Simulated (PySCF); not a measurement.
# C₅H₈Si: core binding energies at several levels of theory, part 2 of 4

PySCF 2.14.0. Atoms count from 0. The steps go on from the part before.

## 5. Core-electron binding energies: PBE0, X2C

Job settings and geometry (Å):

```
{"job": {"kind": "xps", "xc": "PBE0"}, "charge": 0, "multiplicity": 1}
C      2.925829    -0.522401     0.080561
C      1.763122    -0.201281    -0.039344
C      0.360897     0.172722    -0.150339
C     -0.205706     1.069570     0.995426
Si    -1.873406     0.213529     0.706384
C     -0.668354    -1.000474    -0.114152
H      3.956049    -0.808275     0.180167
H      0.227269     0.713443    -1.104299
H     -0.055017     2.150598     0.874282
H      0.222286     0.760367     1.962499
H     -2.766574     0.930259    -0.255044
H     -2.680884    -0.237264     1.880456
H     -0.343783    -1.763742     0.611297
H     -0.868667    -1.492324    -1.075335
```

With the program's defaults for keys left out, this is: delta-SCF UKS PBE0, pcX-2 on the ionised atom, pcseg-1 elsewhere, spin-free X2C.

The program printed:

```text
ground state, core basis on atom 0 (C), 159 functions
  cycle   1  E = -484.92978437  |g| = 4.10e-01
  cycle   2  E = -484.92556746  |g| = 4.21e-01
  cycle   3  E = -484.97391055  |g| = 4.80e-02
  cycle   4  E = -484.97439969  |g| = 2.31e-02
  cycle   5  E = -484.97452862  |g| = 6.93e-03
  cycle   6  E = -484.97453602  |g| = 3.96e-03
  cycle   7  E = -484.97453935  |g| = 4.09e-04
  E(ground) = -484.97471260 Eh
hole in C 1s of atom 0
  cycle   1  E = -473.76123558  |g| = 1.51e+00
  cycle   2  E = -472.82434368  |g| = 1.89e+00
  cycle   3  E = -474.21589635  |g| = 4.75e-01
  cycle   4  E = -474.29931102  |g| = 2.56e-01
  cycle   5  E = -474.33245822  |g| = 5.28e-02
  cycle   6  E = -474.33407234  |g| = 2.22e-02
  cycle   7  E = -474.33434088  |g| = 6.83e-03
  cycle   8  E = -474.33442451  |g| = 3.96e-03
  cycle   9  E = -474.33447598  |g| = 2.23e-03
  cycle  10  E = -474.33449087  |g| = 5.91e-04
  cycle  11  E = -474.33449088  |g| = 2.10e-04
  E(ion) = -474.33472613 Eh   <S^2> = 0.7917   hole on atom = 1.000   binding energy = 289.529 eV
ground state, core basis on atom 1 (C), 159 functions
  cycle   1  E = -484.97514771  |g| = 6.18e-02
  cycle   2  E = -484.97466834  |g| = 4.94e-02
  cycle   3  E = -484.97476991  |g| = 4.51e-02
  cycle   4  E = -484.97527591  |g| = 2.19e-03
  cycle   5  E = -484.97527772  |g| = 2.17e-04
  E(ground) = -484.97540371 Eh
hole in C 1s of atom 1
  cycle   1  E = -473.75234260  |g| = 1.52e+00
  cycle   2  E = -472.92723137  |g| = 1.90e+00
  cycle   3  E = -474.10766188  |g| = 6.81e-01
  cycle   4  E = -474.27553681  |g| = 2.66e-01
  cycle   5  E = -474.31194397  |g| = 6.46e-02
  cycle   6  E = -474.31431043  |g| = 1.71e-02
  cycle   7  E = -474.31458482  |g| = 7.07e-03
  cycle   8  E = -474.31472572  |g| = 4.65e-03
  cycle   9  E = -474.31483232  |g| = 2.35e-03
  cycle  10  E = -474.31484805  |g| = 7.48e-04
  cycle  11  E = -474.31484806  |g| = 2.56e-04
  E(ion) = -474.31505081 Eh   <S^2> = 0.8091   hole on atom = 1.000   binding energy = 290.083 eV
ground state, core basis on atom 2 (C), 159 functions
  cycle   1  E = -484.97310249  |g| = 6.01e-02
  cycle   2  E = -484.97306895  |g| = 2.28e-02
  cycle   3  E = -484.97310077  |g| = 1.95e-02
  cycle   4  E = -484.97319196  |g| = 1.77e-03
  cycle   5  E = -484.97319141  |g| = 5.28e-04
  cycle   6  E = -484.97319237  |g| = 1.56e-04
  E(ground) = -484.97330436 Eh
hole in C 1s of atom 2
  cycle   1  E = -473.70963370  |g| = 1.53e+00
  cycle   2  E = -472.96581255  |g| = 1.87e+00
  cycle   3  E = -474.16203551  |g| = 4.88e-01
  cycle   4  E = -474.20045168  |g| = 3.88e-01
  cycle   5  E = -474.27650040  |g| = 4.53e-02
  cycle   6  E = -474.27740190  |g| = 1.01e-02
  cycle   7  E = -474.27746699  |g| = 2.26e-03
  cycle   8  E = -474.27747448  |g| = 1.02e-03
  cycle   9  E = -474.27747597  |g| = 4.49e-04
  E(ion) = -474.27759488 Eh   <S^2> = 0.7645   hole on atom = 1.000   binding energy = 291.045 eV
ground state, core basis on atom 3 (C), 159 functions
  cycle   1  E = -484.97210295  |g| = 5.95e-02
  cycle   2  E = -484.97205786  |g| = 2.24e-02
  cycle   3  E = -484.97202010  |g| = 2.53e-02
  cycle   4  E = -484.97216501  |g| = 7.48e-03
  cycle   5  E = -484.97217984  |g| = 4.17e-04
  E(ground) = -484.97229159 Eh
hole in C 1s of atom 3
  cycle   1  E = -473.75234390  |g| = 1.52e+00
  cycle   2  E = -473.15170786  |g| = 1.77e+00
  cycle   3  E = -474.27291676  |g| = 3.42e-01
  cycle   4  E = -474.27929053  |g| = 3.09e-01
  cycle   5  E = -474.32747612  |g| = 5.53e-02
  cycle   6  E = -474.32893082  |g| = 1.31e-02
  cycle   7  E = -474.32902422  |g| = 2.72e-03
  cycle   8  E = -474.32903031  |g| = 1.47e-03
  cycle   9  E = -474.32903296  |g| = 5.88e-04
  cycle  10  E = -474.32903242  |g| = 1.87e-04
  E(ion) = -474.32918810 Eh   <S^2> = 0.7648   hole on atom = 1.000   binding energy = 289.614 eV
ground state, core basis on atom 4 (Si), 170 functions
  cycle   1  E = -485.03810309  |g| = 2.08e-01
  cycle   2  E = -485.03815474  |g| = 2.76e-02
  cycle   3  E = -485.03814913  |g| = 2.25e-02
  cycle   4  E = -485.03825082  |g| = 4.98e-03
  cycle   5  E = -485.03825698  |g| = 1.36e-03
  cycle   6  E = -485.03825715  |g| = 2.96e-04
  E(ground) = -485.03845239 Eh
hole in Si 1s of atom 4
  cycle   1  E = -416.18401361  |g| = 4.39e+00
  cycle   2  E = -416.18504253  |g| = 2.08e+00
  cycle   3  E = -416.81815295  |g| = 8.36e-01
  cycle   4  E = -417.22930810  |g| = 2.54e-01
  cycle   5  E = -417.23904688  |g| = 2.39e-01
  cycle   6  E = -417.26802428  |g| = 3.09e-02
  cycle   7  E = -417.26847188  |g| = 9.10e-03
  cycle   8  E = -417.26851668  |g| = 2.72e-03
  cycle   9  E = -417.26852080  |g| = 6.67e-04
  cycle  10  E = -417.26852082  |g| = 1.99e-04
  E(ion) = -417.26867802 Eh   <S^2> = 0.7521   hole on atom = 1.000   binding energy = 1844.109 eV
hole in Si 2p of atom 4
  cycle   1  E = -480.79499102  |g| = 1.23e+00
  cycle   2  E = -480.64871417  |g| = 1.08e+00
  cycle   3  E = -481.07825343  |g| = 2.74e-01
  cycle   4  E = -481.12303001  |g| = 1.01e-01
  cycle   5  E = -481.12380374  |g| = 9.51e-02
  cycle   6  E = -481.12841307  |g| = 1.05e-02
  cycle   7  E = -481.12847612  |g| = 1.47e-03
  cycle   8  E = -481.12847852  |g| = 5.03e-04
  cycle   9  E = -481.12847897  |g| = 2.15e-04
  E(ion) = -481.12862415 Eh   <S^2> = 0.7527   hole on atom = 1.002   binding energy = 106.392 eV
  2p3/2 = 106.195 eV   2p1/2 = 106.811 eV
```

It took 56 s on 1 thread of Arm Neoverse V1, shared host; peak memory 0.74 GiB.

Binding energies by hole, beside the orbital energy of the ground state; the difference holds orbital relaxation and, for a density functional, its self-interaction error:

| hole | stands for | environment | ΔSCF (eV; 2p as the shell's mean) | −ε (eV) | ⟨S²⟩ |
| --- | --- | --- | --- | --- | --- |
| C1s on C0 | C0 | terminal alkyne carbon | 289.53 | 278.1 | 0.792 |
| C1s on C1 | C1 | alkyne carbon | 290.08 | 278.4 | 0.809 |
| C1s on C2 | C2 | propargylic sp3 CH | 291.05 | 279.5 | 0.764 |
| C1s on C3 | C3, C5 | sp3 CH2 bonded to Si | 289.61 | 278.3 | 0.765 |
| Si1s on Si4 | Si4 | silicon bonded to 2 C, 2 H, in a 4-membered ring | 1844.11 | 1806.6 | 0.752 |
| Si2p on Si4 | Si4 | silicon bonded to 2 C, 2 H, in a 4-membered ring | 106.40 | 99.5 | 0.753 |

Each hole run stands for the others of its class of like atoms.

With the spin-orbit splitting: Si4 2p3/2 106.19, 2p1/2 106.81 eV. The table gives each 2p level as the mean over the whole 2p shell (two parts 2p3/2, one part 2p1/2), which differs a little from the single hole in the log.

## 6. Core holes by ΔSCF: PBE, X2C

Settings changed since step 5:

```diff
@@ -1,2 +1,2 @@
-{"job": {"kind": "xps", "xc": "PBE0"}, "charge": 0, "multiplicity": 1}
+{"job": {"kind": "xps", "xc": "PBE"}, "charge": 0, "multiplicity": 1}
 C      2.925829    -0.522401     0.080561
```

Level: delta-SCF UKS PBE, pcX-2 on the ionised atom, pcseg-1 elsewhere, spin-free X2C.

The program printed:

```text
ground state, core basis on atom 0 (C), 159 functions
  cycle   1  E = -484.83132620  |g| = 5.81e-01
  cycle   2  E = -484.68940533  |g| = 8.93e-01
  cycle   3  E = -484.92044970  |g| = 1.29e-01
  cycle   4  E = -484.92327353  |g| = 9.02e-02
  cycle   5  E = -484.92505430  |g| = 3.53e-02
  cycle   6  E = -484.92536689  |g| = 6.71e-03
  cycle   7  E = -484.92538095  |g| = 1.09e-03
  cycle   8  E = -484.92538049  |g| = 2.31e-04
  E(ground) = -484.92560203 Eh
hole in C 1s of atom 0
  cycle   1  E = -473.72596784  |g| = 1.52e+00
  cycle   2  E = -468.99000012  |g| = 3.00e+00
  cycle   3  E = -473.85626063  |g| = 8.60e-01
  cycle   4  E = -473.93938061  |g| = 8.89e-01
  cycle   5  E = -474.23225174  |g| = 3.54e-01
  cycle   6  E = -474.29620795  |g| = 8.37e-02
  cycle   7  E = -474.30048135  |g| = 2.47e-02
  cycle   8  E = -474.30080015  |g| = 8.10e-03
  cycle   9  E = -474.30084173  |g| = 1.71e-03
  cycle  10  E = -474.30084577  |g| = 1.06e-03
  cycle  11  E = -474.30084767  |g| = 5.77e-04
  cycle  12  E = -474.30084630  |g| = 8.96e-05
  E(ion) = -474.30114530 Eh   <S^2> = 0.7763   hole on atom = 1.000   binding energy = 289.106 eV
ground state, core basis on atom 1 (C), 159 functions
  cycle   1  E = -484.92568161  |g| = 7.70e-02
  cycle   2  E = -484.92395525  |g| = 8.72e-02
  cycle   3  E = -484.92401529  |g| = 8.53e-02
  cycle   4  E = -484.92585153  |g| = 9.96e-03
  cycle   5  E = -484.92588196  |g| = 1.00e-03
  cycle   6  E = -484.92588029  |g| = 2.98e-04
  E(ground) = -484.92603586 Eh
hole in C 1s of atom 1
  cycle   1  E = -473.71768425  |g| = 1.53e+00
  cycle   2  E = -468.03326332  |g| = 3.11e+00
  cycle   3  E = -473.57025700  |g| = 9.63e-01
  cycle   4  E = -473.81195814  |g| = 9.89e-01
  cycle   5  E = -474.24854901  |g| = 2.50e-01
  cycle   6  E = -474.27289225  |g| = 1.27e-01
  cycle   7  E = -474.28112974  |g| = 3.30e-02
  cycle   8  E = -474.28164313  |g| = 8.50e-03
  cycle   9  E = -474.28169616  |g| = 2.03e-03
  cycle  10  E = -474.28170410  |g| = 1.16e-03
  cycle  11  E = -474.28170669  |g| = 1.01e-03
  cycle  12  E = -474.28170696  |g| = 2.99e-04
  E(ion) = -474.28196332 Eh   <S^2> = 0.7824   hole on atom = 1.000   binding energy = 289.640 eV
ground state, core basis on atom 2 (C), 159 functions
  cycle   1  E = -484.92315095  |g| = 7.44e-02
  cycle   2  E = -484.92296191  |g| = 3.52e-02
  cycle   3  E = -484.92290756  |g| = 3.80e-02
  cycle   4  E = -484.92325720  |g| = 6.00e-03
  cycle   5  E = -484.92326564  |g| = 1.68e-03
  cycle   6  E = -484.92326623  |g| = 3.79e-04
  E(ground) = -484.92339767 Eh
hole in C 1s of atom 2
  cycle   1  E = -473.67242224  |g| = 1.54e+00
  cycle   2  E = -472.02909732  |g| = 2.40e+00
  cycle   3  E = -473.94791284  |g| = 7.57e-01
  cycle   4  E = -473.98147813  |g| = 6.90e-01
  cycle   5  E = -474.23651279  |g| = 1.01e-01
  cycle   6  E = -474.24088286  |g| = 2.94e-02
  cycle   7  E = -474.24138910  |g| = 6.42e-03
  cycle   8  E = -474.24141006  |g| = 1.98e-03
  cycle   9  E = -474.24141325  |g| = 8.40e-04
  cycle  10  E = -474.24141343  |g| = 2.18e-04
  E(ion) = -474.24155874 Eh   <S^2> = 0.7615   hole on atom = 1.000   binding energy = 290.668 eV
ground state, core basis on atom 3 (C), 159 functions
  cycle   1  E = -484.92261911  |g| = 7.34e-02
  cycle   2  E = -484.92245113  |g| = 3.24e-02
  cycle   3  E = -484.92219699  |g| = 4.52e-02
  cycle   4  E = -484.92262973  |g| = 1.71e-02
  cycle   5  E = -484.92270586  |g| = 1.29e-03
  cycle   6  E = -484.92270783  |g| = 3.58e-04
  E(ground) = -484.92284138 Eh
hole in C 1s of atom 3
  cycle   1  E = -473.71463105  |g| = 1.53e+00
  cycle   2  E = -472.13567166  |g| = 2.33e+00
  cycle   3  E = -474.11058834  |g| = 5.90e-01
  cycle   4  E = -474.01258744  |g| = 7.07e-01
  cycle   5  E = -474.27773299  |g| = 1.68e-01
  cycle   6  E = -474.29138373  |g| = 4.64e-02
  cycle   7  E = -474.29240564  |g| = 1.07e-02
  cycle   8  E = -474.29245394  |g| = 3.77e-03
  cycle   9  E = -474.29246267  |g| = 7.47e-04
  cycle  10  E = -474.29246359  |g| = 2.16e-04
  E(ion) = -474.29265389 Eh   <S^2> = 0.7620   hole on atom = 1.000   binding energy = 289.262 eV
ground state, core basis on atom 4 (Si), 170 functions
  cycle   1  E = -484.98959185  |g| = 2.67e-01
  cycle   2  E = -484.98959076  |g| = 4.39e-02
  cycle   3  E = -484.98946359  |g| = 4.14e-02
  cycle   4  E = -484.98978597  |g| = 1.15e-02
  cycle   5  E = -484.98982102  |g| = 2.11e-03
  cycle   6  E = -484.98982146  |g| = 1.06e-03
  cycle   7  E = -484.98982324  |g| = 2.18e-04
  E(ground) = -484.99009051 Eh
hole in Si 1s of atom 4
  cycle   1  E = -416.16866284  |g| = 4.42e+00
  cycle   2  E = -411.08623367  |g| = 3.28e+00
  cycle   3  E = -390.71239334  |g| = 4.80e+00
  cycle   4  E = -416.74795335  |g| = 8.45e-01
  cycle   5  E = -417.14864279  |g| = 4.45e-01
  cycle   6  E = -417.22403714  |g| = 2.63e-01
  cycle   7  E = -417.25092320  |g| = 1.46e-01
  cycle   8  E = -417.25966749  |g| = 6.42e-02
  cycle   9  E = -417.26201573  |g| = 1.18e-02
  cycle  10  E = -417.26208937  |g| = 2.88e-03
  cycle  11  E = -417.26209289  |g| = 1.05e-03
  cycle  12  E = -417.26209313  |g| = 1.52e-04
  E(ion) = -417.26231572 Eh   <S^2> = 0.7516   hole on atom = 1.000   binding energy = 1842.967 eV
hole in Si 2p of atom 4
  cycle   1  E = -480.75572024  |g| = 1.24e+00
  cycle   2  E = -478.57207453  |g| = 2.08e+00
  cycle   3  E = -480.71731668  |g| = 7.52e-01
  cycle   4  E = -481.06568821  |g| = 2.26e-01
  cycle   5  E = -481.01046083  |g| = 3.91e-01
  cycle   6  E = -481.08918759  |g| = 6.98e-02
  cycle   7  E = -481.09188297  |g| = 1.78e-02
  cycle   8  E = -481.09205185  |g| = 4.45e-03
  cycle   9  E = -481.09206332  |g| = 1.20e-03
  cycle  10  E = -481.09206456  |g| = 2.81e-04
  E(ion) = -481.09227304 Eh   <S^2> = 0.7517   hole on atom = 1.002   binding energy = 106.065 eV
  2p3/2 = 105.867 eV   2p1/2 = 106.491 eV
```

Wall time 30 s (1 thread of Arm Neoverse V1, shared host); peak memory 0.57 GiB.

The holes in one table. −ε is the ground-state orbital energy:

| hole | stands for | environment | ΔSCF (eV; 2p as the shell's mean) | −ε (eV) | ⟨S²⟩ |
| --- | --- | --- | --- | --- | --- |
| C1s on C0 | C0 | terminal alkyne carbon | 289.11 | 268.9 | 0.776 |
| C1s on C1 | C1 | alkyne carbon | 289.64 | 269.1 | 0.782 |
| C1s on C2 | C2 | propargylic sp3 CH | 290.67 | 270.3 | 0.762 |
| C1s on C3 | C3, C5 | sp3 CH2 bonded to Si | 289.26 | 269.1 | 0.762 |
| Si1s on Si4 | Si4 | silicon bonded to 2 C, 2 H, in a 4-membered ring | 1842.97 | 1783.4 | 0.752 |
| Si2p on Si4 | Si4 | silicon bonded to 2 C, 2 H, in a 4-membered ring | 106.08 | 94.0 | 0.752 |

Each hole run stands for the others of its class of like atoms.

With the spin-orbit splitting: Si4 2p3/2 105.87, 2p1/2 106.49 eV. The table gives each 2p level as the mean over the whole 2p shell (two parts 2p3/2, one part 2p1/2), which differs a little from the single hole in the log.

## 7. X-ray photoelectron lines: HF, X2C

Settings changed since step 6:

```diff
@@ -1,2 +1,2 @@
-{"job": {"kind": "xps", "xc": "PBE"}, "charge": 0, "multiplicity": 1}
+{"job": {"kind": "xps", "xc": "HF"}, "charge": 0, "multiplicity": 1}
 C      2.925829    -0.522401     0.080561
```

Level: delta-SCF UKS HF, pcX-2 on the ionised atom, pcseg-1 elsewhere, spin-free X2C.

The program printed:

```text
ground state, core basis on atom 0 (C), 159 functions
  cycle   1  E = -483.33224410  |g| = 4.32e-01
  cycle   2  E = -483.39936472  |g| = 1.73e-01
  cycle   3  E = -483.40671508  |g| = 8.72e-02
  cycle   4  E = -483.40891613  |g| = 1.93e-02
  cycle   5  E = -483.40901087  |g| = 3.82e-03
  cycle   6  E = -483.40901609  |g| = 7.49e-04
  cycle   7  E = -483.40901646  |g| = 2.94e-04
  E(ground) = -483.40901646 Eh
hole in C 1s of atom 0
  cycle   1  E = -472.18270145  |g| = 1.49e+00
  cycle   2  E = -472.44768010  |g| = 9.39e-01
  cycle   3  E = -472.73719859  |g| = 1.96e-01
  cycle   4  E = -472.75398942  |g| = 5.62e-02
  cycle   5  E = -472.75628265  |g| = 2.58e-02
  cycle   6  E = -472.75824641  |g| = 2.19e-02
  cycle   7  E = -472.76076895  |g| = 1.80e-02
  cycle   8  E = -472.76387669  |g| = 1.05e-02
  cycle   9  E = -472.76425681  |g| = 2.07e-03
  cycle  10  E = -472.76426027  |g| = 1.38e-03
  cycle  11  E = -472.76426422  |g| = 5.29e-04
  cycle  12  E = -472.76426459  |g| = 2.38e-04
  E(ion) = -472.76426459 Eh   <S^2> = 1.0737   hole on atom = 1.000   binding energy = 289.658 eV
ground state, core basis on atom 1 (C), 159 functions
  cycle   1  E = -483.41017356  |g| = 2.70e-02
  cycle   2  E = -483.41024165  |g| = 9.10e-03
  cycle   3  E = -483.41025587  |g| = 5.63e-03
  cycle   4  E = -483.41026331  |g| = 3.46e-04
  E(ground) = -483.41026331 Eh
hole in C 1s of atom 1
  cycle   1  E = -472.17403735  |g| = 1.50e+00
  cycle   2  E = -472.37011642  |g| = 1.01e+00
  cycle   3  E = -472.71136788  |g| = 2.35e-01
  cycle   4  E = -472.73472272  |g| = 5.54e-02
  cycle   5  E = -472.73721000  |g| = 2.90e-02
  cycle   6  E = -472.73912328  |g| = 2.73e-02
  cycle   7  E = -472.74227380  |g| = 2.56e-02
  cycle   8  E = -472.75031007  |g| = 1.76e-02
  cycle   9  E = -472.75215571  |g| = 4.84e-03
  cycle  10  E = -472.75202995  |g| = 6.01e-03
  cycle  11  E = -472.75220189  |g| = 1.77e-03
  cycle  12  E = -472.75220689  |g| = 1.10e-03
  cycle  13  E = -472.75221041  |g| = 6.56e-04
  cycle  14  E = -472.75221233  |g| = 2.17e-04
  E(ion) = -472.75221233 Eh   <S^2> = 1.2899   hole on atom = 1.000   binding energy = 290.020 eV
ground state, core basis on atom 2 (C), 159 functions
  cycle   1  E = -483.40983037  |g| = 3.16e-02
  cycle   2  E = -483.40997187  |g| = 7.19e-03
  cycle   3  E = -483.40998420  |g| = 3.22e-03
  cycle   4  E = -483.40998707  |g| = 5.62e-04
  cycle   5  E = -483.40998723  |g| = 2.81e-04
  E(ground) = -483.40998723 Eh
hole in C 1s of atom 2
  cycle   1  E = -472.13780870  |g| = 1.51e+00
  cycle   2  E = -472.42406044  |g| = 8.88e-01
  cycle   3  E = -472.69406533  |g| = 1.65e-01
  cycle   4  E = -472.70529091  |g| = 5.87e-02
  cycle   5  E = -472.70718120  |g| = 1.93e-02
  cycle   6  E = -472.70771212  |g| = 1.15e-02
  cycle   7  E = -472.70807366  |g| = 5.45e-03
  cycle   8  E = -472.70817183  |g| = 3.04e-03
  cycle   9  E = -472.70820575  |g| = 2.69e-03
  cycle  10  E = -472.70823968  |g| = 2.51e-03
  cycle  11  E = -472.70831615  |g| = 2.12e-03
  cycle  12  E = -472.70842562  |g| = 1.32e-03
  cycle  13  E = -472.70846554  |g| = 6.25e-04
  cycle  14  E = -472.70846982  |g| = 2.24e-04
  E(ion) = -472.70846982 Eh   <S^2> = 0.8288   hole on atom = 1.000   binding energy = 291.203 eV
ground state, core basis on atom 3 (C), 159 functions
  cycle   1  E = -483.40792086  |g| = 2.78e-02
  cycle   2  E = -483.40801120  |g| = 6.57e-03
  cycle   3  E = -483.40801902  |g| = 4.00e-03
  cycle   4  E = -483.40802305  |g| = 6.90e-04
  cycle   5  E = -483.40802321  |g| = 2.15e-04
  E(ground) = -483.40802321 Eh
hole in C 1s of atom 3
  cycle   1  E = -472.18322165  |g| = 1.50e+00
  cycle   2  E = -472.51437781  |g| = 8.38e-01
  cycle   3  E = -472.75231313  |g| = 1.13e-01
  cycle   4  E = -472.75803294  |g| = 2.76e-02
  cycle   5  E = -472.75865015  |g| = 1.80e-02
  cycle   6  E = -472.75909501  |g| = 1.02e-02
  cycle   7  E = -472.75935690  |g| = 4.17e-03
  cycle   8  E = -472.75940175  |g| = 1.73e-03
  cycle   9  E = -472.75941032  |g| = 1.18e-03
  cycle  10  E = -472.75941512  |g| = 1.06e-03
  cycle  11  E = -472.75942188  |g| = 9.36e-04
  cycle  12  E = -472.75943389  |g| = 7.37e-04
  cycle  13  E = -472.75944272  |g| = 5.73e-04
  cycle  14  E = -472.75944864  |g| = 3.96e-04
  E(ion) = -472.75944864 Eh   <S^2> = 0.7954   hole on atom = 1.000   binding energy = 289.762 eV
ground state, core basis on atom 4 (Si), 170 functions
  cycle   1  E = -483.47451577  |g| = 7.30e-02
  cycle   2  E = -483.47472199  |g| = 7.87e-03
  cycle   3  E = -483.47473440  |g| = 3.00e-03
  cycle   4  E = -483.47473693  |g| = 8.45e-04
  cycle   5  E = -483.47473724  |g| = 3.37e-04
  E(ground) = -483.47473724 Eh
hole in Si 1s of atom 4
  cycle   1  E = -414.53500952  |g| = 4.32e+00
  cycle   2  E = -415.47978204  |g| = 1.02e+00
  cycle   3  E = -415.59014727  |g| = 9.50e-02
  cycle   4  E = -415.59332960  |g| = 2.09e-02
  cycle   5  E = -415.59359465  |g| = 6.02e-03
  cycle   6  E = -415.59364649  |g| = 3.45e-03
  cycle   7  E = -415.59366263  |g| = 2.14e-03
  cycle   8  E = -415.59367488  |g| = 1.15e-03
  cycle   9  E = -415.59367949  |g| = 5.18e-04
  cycle  10  E = -415.59368040  |g| = 1.70e-04
  E(ion) = -415.59368040 Eh   <S^2> = 0.7558   hole on atom = 1.000   binding energy = 1847.138 eV
hole in Si 2p of atom 4
  cycle   1  E = -479.24695319  |g| = 1.21e+00
  cycle   2  E = -479.53549187  |g| = 4.15e-01
  cycle   3  E = -479.57263106  |g| = 3.50e-02
  cycle   4  E = -479.57351446  |g| = 1.40e-02
  cycle   5  E = -479.57375606  |g| = 7.35e-03
  cycle   6  E = -479.57388910  |g| = 4.34e-03
  cycle   7  E = -479.57394192  |g| = 2.63e-03
  cycle   8  E = -479.57396468  |g| = 1.19e-03
  cycle   9  E = -479.57396814  |g| = 4.99e-04
  E(ion) = -479.57396814 Eh   <S^2> = 0.7682   hole on atom = 1.002   binding energy = 106.145 eV
  2p3/2 = 105.954 eV   2p1/2 = 106.549 eV
```

Run time: 38 s. Hardware: 1 thread of Arm Neoverse V1, shared host; peak memory 0.61 GiB.

The holes in one table. −ε is the ground-state orbital energy:

| hole | stands for | environment | ΔSCF (eV; 2p as the shell's mean) | −ε (eV) | ⟨S²⟩ |
| --- | --- | --- | --- | --- | --- |
| C1s on C0 | C0 | terminal alkyne carbon | 289.66 (doubtful) | 305.5 | 1.074 |
| C1s on C1 | C1 | alkyne carbon | 290.02 (doubtful) | 305.8 | 1.290 |
| C1s on C2 | C2 | propargylic sp3 CH | 291.20 | 306.7 | 0.829 |
| C1s on C3 | C3, C5 | sp3 CH2 bonded to Si | 289.76 | 305.4 | 0.795 |
| Si1s on Si4 | Si4 | silicon bonded to 2 C, 2 H, in a 4-membered ring | 1847.14 | 1875.9 | 0.756 |
| Si2p on Si4 | Si4 | silicon bonded to 2 C, 2 H, in a 4-membered ring | 106.15 | 115.0 | 0.768 |

Each hole run stands for the others of its class of like atoms.

Doubtful: the ion did not converge, its hole moved, or its ⟨S²⟩ is well above 0.75.

With the spin-orbit splitting: Si4 2p3/2 105.95, 2p1/2 106.55 eV. The table gives each 2p level as the mean over the whole 2p shell (two parts 2p3/2, one part 2p1/2), which differs a little from the single hole in the log.

(Continued in part 3 of 4.)
